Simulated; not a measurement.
# AlO3: a trial structure relaxed

Aim: relax AlO3 from this start, TiAl3 (D0_22) type (I4/mmm, No. 139), and see where it ends.

Method: DFT r2SCAN, scalar-relativistic, plane waves, PAW.

2 further runs of the same task are left out: 1 that didn't finish, 1 set aside as unsound or not needed.

**1. Starting point**

Symmetry: I4/mmm, No. 139, tetragonal system. The conventional cell has a = 3.236 Å, b = 3.236 Å, c = 7.228 Å, α = 90.00°, β = 90.00°, γ = 90.00°. Al (site symmetry 4/mmm) has 12 O at 2.29 to 2.43 Å as nearest neighbours. O (site symmetry 4/mmm) is surrounded by 4 Al at 2.29 Å. Around O (site symmetry -4m2) lie 8 O at 2.29 to 2.43 Å and 4 Al at 2.43 Å.

Coordinates:

```
Al O
1.0
    -1.61782    1.61782    3.61382
     1.61782   -1.61782    3.61382
     1.61782    1.61782   -3.61382
Al O
1 3
Direct
  0.00000 0.00000 0.00000
  0.50000 0.50000 0.00000
  0.25000 0.75000 0.50000
  0.75000 0.25000 0.50000
```

**2. A first look at the start**

Input file input.yaml:

```yaml
crystal:
  lattice:
    - [-1.6178156709, 1.6178156709, 3.613822018]
    - [1.6178156709, -1.6178156709, 3.613822018]
    - [1.6178156709, 1.6178156709, -3.613822018]
  atoms:
    - { symbol: Al, position: [0.0, 0.0, 0.0] }
    - { symbol: O, position: [0.5, 0.5, 0.0] }
    - { symbol: O, position: [0.25, 0.75, 0.5] }
    - { symbol: O, position: [0.75, 0.25, 0.5] }
basis:
  ecutwfc: 500
kpoints:
  mp_grid: { grid: [8, 8, 8] }
hamiltonian:
  xc: r2scan
scf:
  occupations: { method: gaussian, width: 0.1 }
  lower_state_search: "off"
output:
  forces: true
  stress: true
  eigenvalues: true
```

Run with:

```
> dft run input.yaml --threads 1 --pin off --max-ram 2560MiB --backend cpu --events-out ev --progress --plain --runs-dir out
```

Output, cut to the lines that bear on the results:

```text
Warning: RAYON_NUM_THREADS=1 ignored (pool sized by the plan → 1); use --threads N
[...]
Pseudopotentials: kind: paw
Pseudopotential: Al, paw, valence charge 3, recommended cutoff 500 eV (meta_gga), Al.paw
Pseudopotential: O, paw, valence charge 6, recommended cutoff 500 eV (meta_gga), O.paw
Functional definition: r2SCAN
[...]
Crystal: 4 atoms, lattice volume = 37.834 Å³
Basis set: ecut = 500 eV, 957 PW (Γ), exchange–correlation on 128×128×128 points (64 copies of the dense FFT grid, shifted against one another)
Bands: 15, of which v1, the nominal top of the filled ones, is band 11 counted from 1 (10 counted from 0)
Symmetry: 16 space group operations
[...]
Free energy (F): -2238.113447 eV
[...]
E sigma→0 (E₀):  -2238.107801 eV
Entropy (-TS):   -0.011293 eV (-2.823 meV/atom)
Fermi energy:    6.283572 eV
[...]
--- Forces (eV/Å), atoms counted from 1 ---
  atom   1  Al     0.00000000     0.00000000     0.00000000
  atom   2  O      0.00000000     0.00000000     0.00000000
  atom   3  O      0.00000000    -0.00000000     0.00000000
  atom   4  O      0.00000000    -0.00000000     0.00000000
[...]
--- Stress (GPa, compression-positive) ---
      -37.838919       0.000000       0.000000
        0.000000     -37.838919       0.000000
       -0.000000      -0.000000      -8.933576
  P = ⅓ Tr σ = -28.2038 GPa (-282.038 kbar)
--- Band table (eV; the first three rows and the last of 59) ---
  k-point 0: bands = ["-14.5426", "-10.8420", "-10.2017", "0.6318", "2.4472", "2.4472", "3.5902", "3.5902", "4.2839", "6.5773", "6.7345", "6.7345", "7.8830", "16.2291", "18.6984"]
[...]
```

Wall time 3.3 s (1 thread of Intel Xeon 6975P-C (Granite Rapids), shared host); peak memory 0.5 GiB.

The probe gives pressure -28.2 GPa, largest force 0.00 eV/Å, gap on this mesh none (metal). With stress or forces this large, a rough relaxation on a coarse mesh goes ahead of the careful one.

[end of part 1 of 3]
